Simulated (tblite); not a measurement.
# One shape, several levels: C2H3BClN (SMILES BC1=C(Cl)N1)

Aim: a comparison of 3 runs (IPEA1-xTB, GFN2-xTB, GFN1-xTB) of C2H3BClN. 

Program for the calculation: tblite 0.8.0.

30 further runs of the same task are left out: 30 set aside as unsound or not needed.

### 1 The structure to begin with

C2H3BClN: 8 atoms, total charge 0, spin state singlet. SMILES: `BC1=C(Cl)N1`. One bond was lengthened or shortened from a relaxed shape.

Bond lengths: B1–C2 1.480 Å, C2–C3 1.316 Å, C3–Cl4 1.662 Å, C2–N5 1.567 Å, C3–N5 1.390 Å, B1–H6 1.169 Å, B1–H7 1.343 Å, N5–H8 1.022 Å. Some angles: B1–C2–C3 158.9°, B1–C2–N5 143.0°, C3–C2–N5 56.8°, C2–C3–Cl4 151.8°, C2–C3–N5 70.7°, Cl4–C3–N5 136.9°, C2–N5–C3 52.4°, C2–B1–H6 120.4°, C2–B1–H7 117.8°, C2–N5–H8 117.5°.

### 2 Energy and forces at IPEA1-xTB (run 1)

The input, calc.py:

```python
import json
import numpy as np
from ase import Atoms
from ase.units import Bohr
from tblite.ase import TBLite
from ase.units import Debye

mol = Atoms(["B", "C", "C", "Cl", "N", "H", "H", "H"], positions=Bohr * np.array([
    [2.042550, 1.746761, 0.859842],
    [-0.155390, 0.094517, 0.352772],
    [-1.951499, -1.050733, -0.932242],
    [-3.602780, -1.526056, -3.560227],
    [-1.632136, -2.259553, 1.378043],
    [3.546149, 1.171282, 2.371453],
    [2.277498, 3.862884, -0.522075],
    [-0.738938, -3.971494, 1.314378],
]))
start = mol.get_positions()

mol.calc = TBLite(method="IPEA1-xTB", accuracy=0.1, spin_polarization=1.0)
print(f"Potential energy: {mol.get_potential_energy():.6f} eV")
print(f"Dipole: {np.linalg.norm(mol.get_dipole_moment()) / Debye:.4f} D")
print("Charges:", np.round(mol.get_charges(), 4))
print("Forces (eV/angstrom):")
for a, F in zip(mol, mol.get_forces()):
    print(f"{a.symbol:<2} {F[0]:11.6f} {F[1]:11.6f} {F[2]:11.6f}")
json.dump(dict(energy=mol.get_potential_energy(), forces=mol.get_forces().tolist(), dipole=mol.get_dipole_moment().tolist(), charges=mol.get_charges().tolist(),
               symbols=mol.get_chemical_symbols(), start=start.tolist(), final=mol.positions.tolist()), open("results.json", "w"))
```

Run with:

```
$ python calc.py
```

Output:

```text
------------------------------------------------------------
  cycle        total energy    energy error   density error
------------------------------------------------------------
      1     -15.84153149638  -1.6049900E+01   4.0813745E-01
      2     -15.92242337444  -8.0891878E-02   2.6129484E-01
      3     -15.85180994996   7.0613424E-02   2.0189060E-01
      4     -16.03052104429  -1.7871109E-01   8.7825305E-02
      5     -16.11206559617  -8.1544552E-02   1.4836940E-02
      6     -16.11411984488  -2.0542487E-03   2.4086345E-03
      7     -16.11412190509  -2.0602115E-06   1.6599042E-03
      8     -16.11413656084  -1.4655749E-05   5.1022154E-04
      9     -16.11413774999  -1.1891436E-06   7.8876447E-05
     10     -16.11413773501   1.4972688E-08   6.2421765E-05
     11     -16.11413777695  -4.1936868E-08   2.6599577E-06
     12     -16.11413777700  -4.5794479E-11   7.0938755E-07
------------------------------------------------------------

 total:                                   0.041 sec
Potential energy: -438.488023 eV
Dipole: 2.9652 D
Charges: [-0.1085  0.0316  0.1672  0.0214 -0.2588 -0.0194 -0.0216  0.1881]
Forces (eV/angstrom):
B    -0.233543    2.552585   -2.294232
C     0.772557    0.637667    0.184170
C    -1.362942   -0.644145   -1.107408
Cl    0.880875    0.114793    1.509148
N     0.027106    0.359325   -0.665681
H     0.309674    0.120581    0.369603
H    -0.369627   -3.115566    2.060025
H    -0.024100   -0.025238   -0.055626
```

It took 0.55 s on 1 thread of Intel Xeon at 2.50GHz (Skylake/Cascade Lake), shared host.

### 3 Energy and gradient at GFN2-xTB (run 2)

The input, molecule.xyz:

```xyz
8

B      1.080871     0.924346     0.455009
C     -0.082229     0.050016     0.186679
C     -1.032689    -0.556024    -0.493321
Cl    -1.906509    -0.807554    -1.883991
N     -0.863689    -1.195704     0.729229
H      1.876541     0.619816     1.254919
H      1.205200     2.044150    -0.276270
H     -0.391029    -2.101624     0.695539
```

The input, run.py:

```python
# GFN2-xTB energy and gradient
import json
import numpy as np
from tblite.interface import Calculator
from tblite.interface import symbols_to_numbers

symbols = list(map(str, np.loadtxt("molecule.xyz", skiprows=2, usecols=0, dtype=str, ndmin=1)))
numbers = np.array(symbols_to_numbers(symbols))
positions = np.loadtxt("molecule.xyz", skiprows=2, usecols=(1, 2, 3), ndmin=2) / 0.5291772

xtb = Calculator("GFN2-xTB", numbers, positions, charge=0, uhf=0)
xtb.set("accuracy", 0.1)
sp = xtb.singlepoint()

print(f"Total energy: {sp.get('energy') * 627.5095:.8f} kcal/mol")
eps = np.atleast_2d(sp.get("orbital-energies")) * 27.211386
occ = np.atleast_2d(sp.get("orbital-occupations"))
filled = occ.sum(axis=0) if eps.shape[0] == 1 else occ[0]
homo = np.nonzero(filled > 0.5)[0].max()
print(f"HOMO {eps[0, homo]:.4f} eV")
if homo + 1 < eps.shape[1]:
    print(f"LUMO {eps[0, homo + 1]:.4f} eV, gap {eps[0, homo + 1] - eps[0, homo]:.4f} eV")
mu = sp.get("dipole") * 2.541746
print(f"Dipole moment: {np.linalg.norm(mu):.4f} D, components " + " ".join(f"{c:.4f}" for c in mu))
q = sp.get("charges")
g = sp.get("gradient")
print("atom     charge      dE/dx        dE/dy        dE/dz   (Eh/bohr)")
for i, s in enumerate(symbols):
    print(f"{s:<2}{i + 1:<3} {q[i]:9.4f} {g[i, 0]:12.7f} {g[i, 1]:12.7f} {g[i, 2]:12.7f}")
print(f"gradient norm {np.linalg.norm(g):.6f} Eh/bohr")
out = {k: np.asarray(sp.get(k)).tolist() for k in ("energy", "gradient", "charges", "dipole", "orbital-energies", "orbital-occupations")}
out.update(symbols=symbols, positions=(positions * 0.529177210903).tolist())
json.dump(out, open("results.json", "w"))
```

Run with:

```
$ python run.py
```

Output:

```text
------------------------------------------------------------
  cycle        total energy    energy error   density error
------------------------------------------------------------
      1     -14.27733228448  -1.4418258E+01   3.3456578E-01
      2     -14.35976447272  -8.2432188E-02   2.0845510E-01
      3     -14.31132648124   4.8437991E-02   1.2081482E-01
      4     -14.36070295004  -4.9376469E-02   7.1742308E-02
      5     -14.39561651821  -3.4913568E-02   1.6895568E-02
      6     -14.39545222733   1.6429087E-04   1.0069273E-02
      7     -14.39627807426  -8.2584693E-04   5.3505757E-03
      8     -14.39637405279  -9.5978530E-05   4.1585649E-03
      9     -14.39643809739  -6.4044602E-05   2.4261732E-03
     10     -14.39645639480  -1.8297408E-05   1.4232109E-03
     11     -14.39646312416  -6.7293598E-06   5.5966075E-04
     12     -14.39646570368  -2.5795145E-06   2.3782185E-04
     13     -14.39646625362  -5.4994696E-07   7.4260009E-05
     14     -14.39646623582   1.7804792E-08   6.1207432E-05
     15     -14.39646627110  -3.5285600E-08   1.4326097E-05
     16     -14.39646627256  -1.4534720E-09   2.8632490E-06
     17     -14.39646627259  -2.9023894E-11   1.8965344E-06
------------------------------------------------------------

 total:                                   0.011 sec
Total energy: -9033.91935248 kcal/mol
HOMO -10.2435 eV
LUMO -8.0250 eV, gap 2.2186 eV
Dipole moment: 2.0125 D, components -0.1244 -1.3437 -1.4931
atom     charge      dE/dx        dE/dy        dE/dz   (Eh/bohr)
B 1      0.2006   -0.0034998   -0.0333384    0.0225405
C 2     -0.0415   -0.0021567   -0.0030880    0.0017707
C 3      0.1928    0.0003379    0.0000754    0.0003940
Cl4     -0.0731    0.0001730    0.0000449   -0.0002992
N 5     -0.2604   -0.0000871   -0.0004452   -0.0002755
H 6     -0.0640    0.0005382   -0.0026407    0.0016812
H 7     -0.1002    0.0048102    0.0393188   -0.0257811
H 8      0.1458   -0.0001158    0.0000732   -0.0000308
gradient norm 0.062399 Eh/bohr
```

It took 0.38 s on 1 thread of Intel Xeon at 2.50GHz (Skylake/Cascade Lake), shared host.

### 4 Energy and forces at GFN1-xTB (run 3)

The input, script.py:

```python
"""GFN1-xTB energy and gradient"""
import json
import numpy as np
from tblite.interface import Calculator

symbols = ["B", "C", "C", "Cl", "N", "H", "H", "H"]
numbers = np.array([5, 6, 6, 17, 7, 1, 1, 1])
positions = np.array([
    [1.080871, 0.924346, 0.455009],
    [-0.082229, 0.050016, 0.186679],
    [-1.032689, -0.556024, -0.493321],
    [-1.906509, -0.807554, -1.883991],
    [-0.863689, -1.195704, 0.729229],
    [1.876541, 0.619816, 1.254919],
    [1.205200, 2.044150, -0.276270],
    [-0.391029, -2.101624, 0.695539],
]) / 0.5291772  # angstrom to bohr

tb = Calculator("GFN1-xTB", numbers, positions, charge=0, uhf=0)
tb.set("verbosity", 0)
tb.set("accuracy", 0.1)
sp = tb.singlepoint()

print(f"E(total): {sp.get('energy') * 2625.4996:.8f} kJ/mol")
eps = np.atleast_2d(sp.get("orbital-energies")) * 27.211386
occ = np.atleast_2d(sp.get("orbital-occupations"))
filled = occ.sum(axis=0) if eps.shape[0] == 1 else occ[0]
homo = np.nonzero(filled > 0.5)[0].max()
print(f"HOMO {eps[0, homo]:.4f} eV")
if homo + 1 < eps.shape[1]:
    print(f"LUMO {eps[0, homo + 1]:.4f} eV, gap {eps[0, homo + 1] - eps[0, homo]:.4f} eV")
mu = sp.get("dipole") * 2.541746
print(f"|mu|: {np.linalg.norm(mu):.4f} D, components " + " ".join(f"{c:.4f}" for c in mu))
q = sp.get("charges")
g = sp.get("gradient")
print("atom     charge      dE/dx        dE/dy        dE/dz   (Eh/bohr)")
for i, s in enumerate(symbols):
    print(f"{s:<2}{i + 1:<3} {q[i]:9.4f} {g[i, 0]:12.7f} {g[i, 1]:12.7f} {g[i, 2]:12.7f}")
print(f"gradient norm {np.linalg.norm(g):.6f} Eh/bohr")
out = {k: np.asarray(sp.get(k)).tolist() for k in ("energy", "gradient", "charges", "dipole", "orbital-energies", "orbital-occupations")}
out.update(symbols=symbols, positions=(positions * 0.529177210903).tolist())
json.dump(out, open("results.json", "w"))
```

Run with:

```
$ python script.py
```

Output:

```text
E(total): -38212.61618955 kJ/mol
HOMO -10.9015 eV
LUMO -8.4948 eV, gap 2.4067 eV
|mu|: 2.7217 D, components -0.2021 -2.0499 -1.7790
atom     charge      dE/dx        dE/dy        dE/dz   (Eh/bohr)
B 1      0.1341    0.0056233   -0.0293624    0.0274800
C 2     -0.0275   -0.0045681   -0.0006222   -0.0005459
C 3      0.2585    0.0000144    0.0017578    0.0001917
Cl4     -0.0114   -0.0002471    0.0006725   -0.0017123
N 5     -0.3971    0.0016393   -0.0078216   -0.0008647
H 6     -0.0702   -0.0042620   -0.0023690   -0.0031270
H 7     -0.0959    0.0045761    0.0394554   -0.0258439
H 8      0.2093   -0.0027759   -0.0017104    0.0044222
gradient norm 0.063647 Eh/bohr
```

It took 0.35 s on 1 thread of Intel Xeon at 2.50GHz (Skylake/Cascade Lake), shared host.

### 5 The series

```
run      level  spin polarization  energy (Eh)  dipole moment (D)  largest force (eV/Å)  wall time
  1  IPEA1-xTB                  1   -16.114138               2.97                 3.753     0.55 s
  2   GFN2-xTB                  –   -14.396466               2.01                 2.430     0.38 s
  3   GFN1-xTB                  –   -14.554417               2.72                 2.437     0.35 s
```

### 6 Summary of results

| quantity | value |
| --- | --- |
| run 3: total energy | -14.55442 Eh |
| run 3: dipole moment | 2.72 D |
| run 3: HOMO energy | -10.90 eV |
| run 3: LUMO energy | -8.49 eV |
| run 3: HOMO–LUMO gap | 2.41 eV |
| run 3: largest force on an atom | 2.437 eV/Å |

In words: The dipole moment (its size) runs from 2.01 D (GFN2-xTB) to 2.97 D (IPEA1-xTB). Force-field and semi-empirical energies have zeros of their own, so their totals don't compare. All runs together took 1.3 s, the longest 0.55 s.
